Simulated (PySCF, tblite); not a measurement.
# C₅H₁₂AsGa: geometry, infrared bands and NMR shifts

Wanted: the infrared bands and NMR shifts of C₅H₁₂AsGa (`[H][As@OH1+]([H])(C)[GaH2-][C@H]1C=CC1`), by calculation.

The runs use tblite 0.8.0 and PySCF 2.14.0, with density-fitted response routines of our own; the level of theory stands in each step. All values are computed, except where a source is named. Atoms count from 0, in the outputs and in this text.

## 1. Starting geometry

19 atoms, charge 0, multiplicity 1; geometry from: force field or distance geometry start.

Bonds of the start (Å): C0–As1 1.98, As1–Ga2 2.45, Ga2–C3 2.01, C3–C4 1.48, C4–C5 1.32, C5–C6 1.47, C6–C3 1.48, C0–H7 1.11, C0–H8 1.10, C0–H9 1.11, As1–H10 1.56, As1–H11 1.56, Ga2–H12 1.63, Ga2–H13 1.58, C3–H14 1.11, C4–H15 1.08, C5–H16 1.09, C6–H17 1.11, C6–H18 1.10.

## 2. Geometry optimisation with GFN2-xTB

The job: settings as JSON, then the geometry in Å.

```
{"job": {"kind": "relax", "xc": "GFN2-xTB", "basis": "xTB"}, "charge": 0, "multiplicity": 1}
C      3.691800    -0.084300     0.098100
As     1.983600    -1.078000     0.014100
Ga     0.218200     0.515700     0.582800
C     -1.439700     0.231000    -0.512900
C     -2.273200    -0.921700    -0.114600
C     -3.251900    -0.117500     0.255000
C     -2.539900     1.127200    -0.078800
H      3.886800     0.238100     1.145800
H      4.502100    -0.734800    -0.270900
H      3.577200     0.805300    -0.559300
H      1.740300    -1.622000    -1.428000
H      2.055000    -2.246000     1.044100
H      0.810800     1.976300     0.181900
H     -0.032300     0.510900     2.147600
H     -1.182400     0.278100    -1.592800
H     -2.184700    -1.999100    -0.113100
H     -4.243300    -0.301200     0.681400
H     -2.336200     1.781600     0.789700
H     -2.992100     1.649700    -0.937600
```

Run with:

```sh
OMP_NUM_THREADS=1 python probes_run.py task.json out
```

One launch serves the whole session: the jobs run in the order shown.

Output:

```text
step      E/eV     max force
  0    -550.89850    3.411
  1    -551.14850    1.446
  2    -551.30471    1.101
  3    -551.49059    1.654
  4    -551.60097    1.309
  5    -551.69279    0.710
  6    -551.74025    0.653
  7    -551.77333    0.489
  8    -551.79304    0.309
  9    -551.80594    0.361
 10    -551.82018    0.352
 11    -551.83463    0.277
 12    -551.84706    0.255
 13    -551.85719    0.252
 14    -551.86622    0.339
 15    -551.87549    0.313
 16    -551.88433    0.245
 17    -551.89134    0.207
 18    -551.89696    0.191
 19    -551.90264    0.202
 20    -551.90864    0.179
 21    -551.91403    0.198
 22    -551.91822    0.143
 23    -551.92147    0.126
 24    -551.92450    0.128
 25    -551.92797    0.183
 26    -551.93189    0.179
 27    -551.93566    0.154
 28    -551.93864    0.155
 29    -551.94068    0.098
 30    -551.94197    0.092
 31    -551.94298    0.073
 32    -551.94401    0.100
 33    -551.94496    0.097
 34    -551.94565    0.060
 35    -551.94612    0.044
 36    -551.94656    0.056
 37    -551.94711    0.064
 38    -551.94775    0.064
 39    -551.94831    0.053
 40    -551.94869    0.051
 41    -551.94900    0.053
 42    -551.94940    0.052
 43    -551.94993    0.058
 44    -551.95049    0.055
 45    -551.95091    0.044
 46    -551.95118    0.041
 47    -551.95140    0.042
 48    -551.95167    0.058
 49    -551.95201    0.058
 50    -551.95245    0.056
 51    -551.95295    0.060
 52    -551.95353    0.050
 53    -551.95425    0.077
 54    -551.95524    0.094
 55    -551.95663    0.093
 56    -551.95842    0.121
 57    -551.96043    0.124
 58    -551.96252    0.107
 59    -551.96475    0.114
 60    -551.96749    0.157
 61    -551.97101    0.197
 62    -551.97521    0.196
 63    -551.97936    0.186
 64    -551.97959    0.284
 65    -551.98366    0.122
 66    -551.98477    0.091
 67    -551.98598    0.065
 68    -551.98677    0.071
 69    -551.98780    0.073
 70    -551.98872    0.061
 71    -551.98941    0.047
 72    -551.98985    0.043
 73    -551.99021    0.048
 74    -551.99059    0.048
 75    -551.99104    0.050
 76    -551.99153    0.053
 77    -551.99203    0.055
 78    -551.99249    0.051
 79    -551.99295    0.061
 80    -551.99347    0.080
 81    -551.99409    0.083
 82    -551.99484    0.070
 83    -551.99562    0.057
 84    -551.99641    0.074
 85    -551.99735    0.079
 86    -551.99856    0.080
 87    -551.99989    0.084
 88    -552.00102    0.079
 89    -552.00193    0.074
 90    -552.00296    0.081
 91    -552.00433    0.096
 92    -552.00606    0.104
 93    -552.00733    0.114
 94    -552.00892    0.103
 95    -552.00992    0.070
 96    -552.01100    0.059
 97    -552.01148    0.055
 98    -552.01283    0.078
 99    -552.01403    0.090
100    -552.01568    0.084
101    -552.01709    0.059
102    -552.01809    0.082
103    -552.01879    0.059
104    -552.01960    0.116
105    -552.02064    0.082
106    -552.02199    0.058
107    -552.02242    0.046
108    -552.02291    0.052
109    -552.02343    0.058
110    -552.02402    0.052
111    -552.02448    0.050
112    -552.02465    0.077
113    -552.02503    0.053
114    -552.02525    0.043
115    -552.02552    0.043
116    -552.02579    0.046
117    -552.02622    0.062
118    -552.02683    0.058
119    -552.02752    0.055
120    -552.02776    0.076
121    -552.02822    0.080
122    -552.02862    0.055
123    -552.02936    0.042
124    -552.03025    0.053
125    -552.03134    0.063
126    -552.03241    0.080
127    -552.03309    0.086
128    -552.03302    0.132
129    -552.03393    0.052
130    -552.03430    0.048
131    -552.03567    0.053
132    -552.03607    0.050
133    -552.03713    0.050
134    -552.03762    0.059
135    -552.03789    0.039
136    -552.03811    0.062
137    -552.03829    0.039
138    -552.03849    0.027
139    -552.03865    0.027
140    -552.03892    0.034
141    -552.03913    0.030
142    -552.03934    0.029
143    -552.03955    0.031
144    -552.03980    0.031
145    -552.04003    0.029
146    -552.04018    0.033
147    -552.04032    0.035
148    -552.04048    0.034
149    -552.04073    0.039
150    -552.04107    0.041
151    -552.04147    0.044
152    -552.04184    0.050
153    -552.04219    0.047
154    -552.04260    0.039
155    -552.04300    0.038
156    -552.04332    0.037
157    -552.04358    0.036
158    -552.04385    0.035
159    -552.04413    0.039
160    -552.04440    0.042
161    -552.04466    0.046
162    -552.04494    0.041
163    -552.04531    0.047
164    -552.04583    0.050
165    -552.04650    0.071
166    -552.04728    0.083
167    -552.04829    0.085
168    -552.04957    0.098
169    -552.05130    0.122
170    -552.05288    0.121
171    -552.05416    0.124
172    -552.05507    0.168
173    -552.05641    0.075
174    -552.05743    0.056
175    -552.05856    0.065
176    -552.05916    0.071
177    -552.05977    0.048
178    -552.06028    0.047
179    -552.06064    0.035
180    -552.06083    0.036
181    -552.06106    0.033
182    -552.06120    0.020
183    -552.06134    0.025
184    -552.06140    0.025
185    -552.06149    0.024
186    -552.06168    0.023
187    -552.06176    0.020
188    -552.06188    0.024
189    -552.06199    0.024
190    -552.06212    0.023
191    -552.06224    0.027
192    -552.06235    0.023
193    -552.06245    0.022
194    -552.06254    0.017
195    -552.06261    0.015
196    -552.06266    0.018
197    -552.06271    0.022
198    -552.06275    0.017
199    -552.06279    0.010
200    -552.06281    0.008
```

Step by step: (not every step is listed)

```tsv
step	energy from step 0 (eV)	largest force (eV/Å)
0	0.0000	3.4110
1	-0.2500	1.4459
2	-0.4062	1.1009
3	-0.5921	1.6544
4	-0.7025	1.3086
5	-0.7943	0.7101
6	-0.8417	0.6530
7	-0.8748	0.4888
8	-0.8945	0.3088
26	-1.0334	0.1794
44	-1.0520	0.0553
62	-1.0767	0.1962
80	-1.0950	0.0800
98	-1.1143	0.0780
116	-1.1273	0.0456
134	-1.1391	0.0589
152	-1.1433	0.0504
170	-1.1544	0.1213
188	-1.1634	0.0244
195	-1.1641	0.0147
196	-1.1642	0.0177
197	-1.1642	0.0218
198	-1.1643	0.0171
199	-1.1643	0.0105
200	-1.1643	0.0084
```

Close pairs (by a distance rule), those that changed most:

```tsv
bond	before (Å)	after (Å)	change (Å)
As1–Ga2	2.445	2.719	+0.274
C3–C6	1.484	1.562	+0.078
As1–H11	1.559	1.492	-0.067
As1–H10	1.560	1.503	-0.057
Ga2–H12	1.626	1.582	-0.044
C3–C4	1.477	1.504	+0.027
C5–C6	1.472	1.498	+0.025
C0–As1	1.978	1.953	-0.025
```

The final coordinates are the input of the step that follows.

## 3. Harmonic vibrations with GFN2-xTB

The job: settings as JSON, then the geometry in Å.

```
{"job": {"kind": "ir", "xc": "GFN2-xTB", "basis": "xTB"}, "charge": 0, "multiplicity": 1}
C      3.351554    -0.395733     0.451457
As     1.661213    -1.010910    -0.310400
Ga     0.219784     1.264030     0.064587
C     -1.597256     0.828429    -0.730004
C     -1.805021    -0.657346    -0.622551
C     -2.744643    -0.566525     0.317758
C     -2.739939     0.931207     0.330344
H      3.125829     0.393378     1.173084
H      3.906437    -1.193722     0.945492
H      3.968626     0.036932    -0.338320
H      2.216898    -2.162250    -1.101459
H      1.284959    -1.937728     0.796269
H      1.331361     2.207835    -0.549443
H      0.414783     0.997397     1.613668
H     -1.846026     1.256100    -1.708690
H     -1.339608    -1.487572    -1.143882
H     -3.317705    -1.279376     0.885799
H     -2.445255     1.384068     1.285798
H     -3.655796     1.401037    -0.027083
```

Output:

```text
mode    cm-1     km/mol
  1      29.1      1.23
  2      45.1      0.39
  3      53.9      1.92
  4      80.7      1.11
  5     100.9      1.88
  6     112.1      1.85
  7     121.7     12.41
  8     195.8      5.19
  9     215.9      0.21
 10     328.1     23.82
 11     347.6     50.02
 12     413.3     11.91
 13     522.2    520.32
 14     531.6     59.36
 15     579.9     27.64
 16     629.5      1.92
 17     673.1      8.35
 18     701.3    445.32
 19     736.2     46.86
 20     794.2      0.58
 21     863.6      2.82
 22     869.4    135.09
 23     897.2     66.36
 24     909.4     28.13
 25     954.0     12.75
 26     967.7      6.32
 27     990.5    191.06
 28    1016.0      1.58
 29    1029.2      4.94
 30    1086.5      9.91
 31    1143.1      5.42
 32    1161.9     10.39
 33    1179.9      4.72
 34    1248.9      1.88
 35    1300.5      5.55
 36    1427.3      2.13
 37    1433.1      2.43
 38    1437.0      1.69
 39    1514.1    262.94
 40    1565.3    660.79
 41    1635.2      8.19
 42    1894.2    788.77
 43    1979.2    531.29
 44    2871.8     46.16
 45    2882.7     48.40
 46    2949.8     22.70
 47    2964.7     10.49
 48    2973.5     14.42
 49    2979.3    110.14
 50    2981.6     23.58
 51    3093.7     54.70
```

Hardware: 1 thread of Arm Neoverse V1, shared host.

The strongest bands and the atoms that carry them (share of the mass-weighted mode):

```tsv
cm⁻¹	km/mol	atoms
522	520.3	H13 51 %, H12 36 %
701	445.3	H13 50 %, H12 46 %
869	135.1	H8 36 %, C0 16 %, H11 15 %, H7 11 %
990	191.1	H11 49 %, H10 48 %
1514	262.9	H13 59 %, H12 39 %
1565	660.8	H12 59 %, H13 39 %
1894	788.8	H10 98 %
1979	531.3	H11 98 %
```

## 4. Shielding tensors: PBE0/pcSseg-1

Same as in step 3 but for these lines:

```diff
@@ -1,2 +1,2 @@
-{"job": {"kind": "ir", "xc": "GFN2-xTB", "basis": "xTB"}, "charge": 0, "multiplicity": 1}
+{"job": {"kind": "nmr", "xc": "PBE0", "basis": "pcSseg-1"}, "charge": 0, "multiplicity": 1}
 C      3.351554    -0.395733     0.451457
```

With the program's defaults for keys left out, this is: GIAO PBE0/pcSseg-1 NMR shielding, non-relativistic, gas phase.

Output:

```text
coarse grid: 70312 points
cycle   1  E = -4357.0366036991  dE = -7.358e-01  |g| = 1.224e+00  |ddm| = 4.058e+00
cycle   2  E = -4356.9652431755  dE =  7.136e-02  |g| = 1.305e+00  |ddm| = 1.362e+00
cycle   3  E = -4357.1528673009  dE = -1.876e-01  |g| = 1.606e-01  |ddm| = 9.294e-01
cycle   4  E = -4357.1569688508  dE = -4.102e-03  |g| = 4.666e-02  |ddm| = 1.589e-01
cycle   5  E = -4357.1573537090  dE = -3.849e-04  |g| = 1.126e-02  |ddm| = 4.370e-02
cycle   6  E = -4357.1573820417  dE = -2.833e-05  |g| = 3.914e-03  |ddm| = 1.133e-02
cycle   7  E = -4357.1573852269  dE = -3.185e-06  |g| = 1.223e-03  |ddm| = 4.108e-03
final grid: 146872 points
cycle   8  E = -4357.1573122216  dE =  5.911e-07  |g| = 2.048e-03  |ddm| = 3.938e-03
cycle   9  E = -4357.1573100357  dE =  2.186e-06  |g| = 3.567e-03  |ddm| = 5.189e-03
cycle  10  E = -4357.1573133094  dE = -3.274e-06  |g| = 2.595e-04  |ddm| = 3.213e-03
cycle  11  E = -4357.1573133262  dE = -1.684e-08  |g| = 2.326e-05  |ddm| = 2.244e-04
cycle  12  E = -4357.1573133264  dE = -1.328e-10  |g| = 5.803e-06  |ddm| = 3.419e-05
converged SCF energy = -4357.1573133264

GIAO shielding tensors (ppm)
atom      isotropic    diamagn.    paramagn.     s11        s22        s33       span
  0 C      187.723     247.615     -59.892    178.353    189.505    195.311     16.959
  1 As    1715.405    2879.523   -1164.118   1558.123   1722.205   1865.888    307.765
  2 Ga    1390.141    2637.506   -1247.364   1254.729   1407.678   1508.017    253.289
  3 C      147.999     249.767    -101.768    130.827    152.067    161.103     30.276
  4 C       32.107     251.384    -219.276    -71.583     26.941    140.964    212.548
  5 C       47.346     256.147    -208.801    -53.276     47.906    147.407    200.683
  6 C      149.607     254.783    -105.177    133.991    154.168    160.662     26.671
  7 H       30.412      29.917       0.494     23.815     29.991     37.429     13.614
  8 H       30.211      27.138       3.073     23.463     27.133     40.035     16.572
  9 H       30.771      28.139       2.631     25.483     27.339     39.491     14.008
 10 H       27.925      30.227      -2.301     20.309     22.978     40.489     20.180
 11 H       28.209      31.998      -3.789     21.755     23.037     39.834     18.079
 12 H       26.164      29.081      -2.917     19.231     23.349     35.912     16.681
 13 H       26.625      29.713      -3.089     20.163     24.967     34.743     14.580
 14 H       28.707      31.069      -2.361     24.546     27.444     34.132      9.586
 15 H       25.442      32.758      -7.316     22.705     24.433     29.189      6.484
 16 H       25.565      32.406      -6.841     23.688     24.877     28.131      4.443
 17 H       28.802      30.564      -1.762     24.219     29.356     32.830      8.611
 18 H       28.736      29.280      -0.544     25.217     26.482     34.509      9.292
```

It took 73 s on 1 thread of Arm Neoverse V1, shared host; peak memory 1 GiB.

Shifts follow as δ = σ(reference) − σ, with reference shieldings (ppm) from runs at the same level and on the same kind of geometry: 1H TMS 31.72, 13C TMS 186.9, 75As AsH3 1989. The references are single molecules in the gas phase. Shifts against hydride references such as AlH4− lie on their own scale. Atoms listed in one row are averaged.

```tsv
atoms	environment	σ (ppm)	δ (ppm)
C4	carbon bonded to 2 C, H	32.1	154.8
C5	carbon bonded to 2 C, H	47.3	139.6
C3	carbon bonded to 2 C, Ga, H	148.0	38.9
C6	carbon bonded to 2 C, 2 H	149.6	37.3
C0	carbon bonded to As, 3 H	187.7	-0.8
H15	hydrogen on a carbon bonded to 2 C	25.44	6.27
H16	hydrogen on a carbon bonded to 2 C	25.57	6.15
H12	hydrogen on a Ga bonded to C, As	26.16	5.55
H13	hydrogen on a Ga bonded to C, As	26.62	5.09
H10	hydrogen on an arsenic bonded to C, Ga	27.93	3.79
H11	hydrogen on an arsenic bonded to C, Ga	28.21	3.51
H14	hydrogen on a carbon bonded to 2 C, Ga	28.71	3.01
H18	hydrogen on a carbon bonded to 2 C	28.74	2.98
H17	hydrogen on a carbon bonded to 2 C	28.80	2.92
H7, H8, H9	hydrogen on a carbon bonded to As	30.46	1.25
As1	arsenic bonded to C, Ga, 2 H	1715	273
Ga2	Ga bonded to C, As, 2 H	1390	–
```

Charges from the same density, by scheme (e):

```tsv
atoms	Mulliken	IAO	Hirshfeld	ESP fit
C0	-0.41	-0.60	-0.16	-0.24
As1	-0.15	0.41	0.25	0.05
Ga2	0.51	0.28	0.28	0.46
C3	-0.57	-0.36	-0.14	-0.41
C4	-0.09	-0.15	-0.07	-0.10
C5	-0.15	-0.17	-0.06	-0.33
C6	-0.11	-0.25	-0.08	0.18
```

Mayer bond orders: C0–As1 1.05, As1–Ga2 0.24, Ga2–C3 0.76, C3–C4 1.00, C4–C5 1.77, C5–C6 1.05, C6–C3 1.00.

Ring of atoms C3, C4, C5, C6: NICS(0) 1.3, NICS(1) -1.6, NICS(1)zz -0.8 ppm (means of both faces).

The fields below are evaluated on a grid from the run's orbitals.

Frontier orbitals at PBE0/pcSseg-1, with the share of their density that lies nearest to each atom:

```tsv
orbital	energy (eV)	lies on
HOMO	-6.41	C5 29 %; C3, C4 about 18 % each; Ga2 9 %
LUMO	-0.82	Ga2 24 %; H10 22 %; As1 21 %
```

ELF in a plane through or near 6 of the atoms.

Values, 10 rows by 14 columns:
```
0.00 0.00 0.00 0.00 0.00 0.00 0.00 0.00 0.00 0.00 0.00 0.00 0.00 0.00
0.00 0.00 0.00 0.00 0.00 0.17 0.57 0.07 0.00 0.00 0.00 0.00 0.00 0.00
0.00 0.00 0.00 0.00 0.02 0.99 1.00 0.48 0.02 0.00 0.00 0.00 0.00 0.00
0.00 0.00 0.14 0.32 0.01 0.84 0.82 0.16 0.43 0.13 0.04 0.24 0.00 0.00
0.00 0.00 0.97 1.00 0.19 0.19 0.15 0.17 0.74 0.53 0.32 0.94 0.04 0.00
0.00 0.00 0.30 0.65 0.51 0.23 0.89 0.10 0.86 0.65 0.04 0.05 0.00 0.00
0.00 0.00 0.01 0.04 0.75 0.24 0.68 0.17 0.79 0.60 0.64 0.06 0.00 0.00
0.00 0.00 0.00 0.29 1.00 0.79 0.05 0.63 0.99 0.25 0.34 0.01 0.00 0.00
0.00 0.00 0.00 0.00 0.32 0.08 0.00 0.01 0.10 0.00 0.00 0.00 0.00 0.00
0.00 0.00 0.00 0.00 0.00 0.00 0.00 0.00 0.00 0.00 0.00 0.00 0.00 0.00
```
The map spans 13.4 Å across and 9.8 Å up, centred on the molecule. Atoms in the plane (x, y in Å): C3 (1.7, 0.5), C4 (1.7, -1.0), H9 (-3.9, 0.6), H10 (-2.5, -1.9), H12 (-0.9, 2.3), H15 (1.1, -1.8).

On the surface of density 0.002 e/bohr³ the electrostatic potential runs from -0.80 V near C5 to 1.20 V near Ga2.

## 5. Results

| quantity | value |
| --- | --- |
| strongest single infrared mode (GFN2-xTB) | 1894 cm⁻¹, 789 km/mol |
| zero-point energy (GFN2-xTB) | 84.9 kcal/mol |
| 13C shifts against TMS (PBE0/pcSseg-1) | 154.8, 139.6, 38.9, 37.3, -0.8 ppm |
| 1H shifts against TMS (PBE0/pcSseg-1, means over atoms taken as alike) | 6.27, 6.15, 5.55, 5.09, 3.79, 3.51, 3.01, 2.98, 2.92, 1.25 ppm |
| 75As shifts against AsH3 (PBE0/pcSseg-1) | 273 ppm |
| shieldings of Ga (PBE0/pcSseg-1) | Ga2 1390.1 ppm |
| surface potential, least and greatest | -0.80 V and 1.20 V |

The optimisation took 200 steps and gained 1.164 eV; among the close pairs (by a distance rule), As1–Ga2 changed most, from 2.445 to 2.719 Å. All 51 modes are real, so the xTB geometry is a minimum. The strongest single mode, at 1894 cm⁻¹, moves mainly H10. GFN2-xTB is a fitted tight-binding method: band positions and strengths are rough. Its intensities can rank the bands wrongly. At PBE0/pcSseg-1: The largest span, 308 ppm, is at As1, where the paramagnetic term is -1164 ppm. At PBE0/pcSseg-1, counted by nearest atom on the grid, the HOMO lies on C5 29 %; C3, C4 about 18 % each, the LUMO on Ga2 24 %; H10 22 %. Spin-orbit coupling is left out, which matters for shieldings and couplings at and beside the heavy atoms.
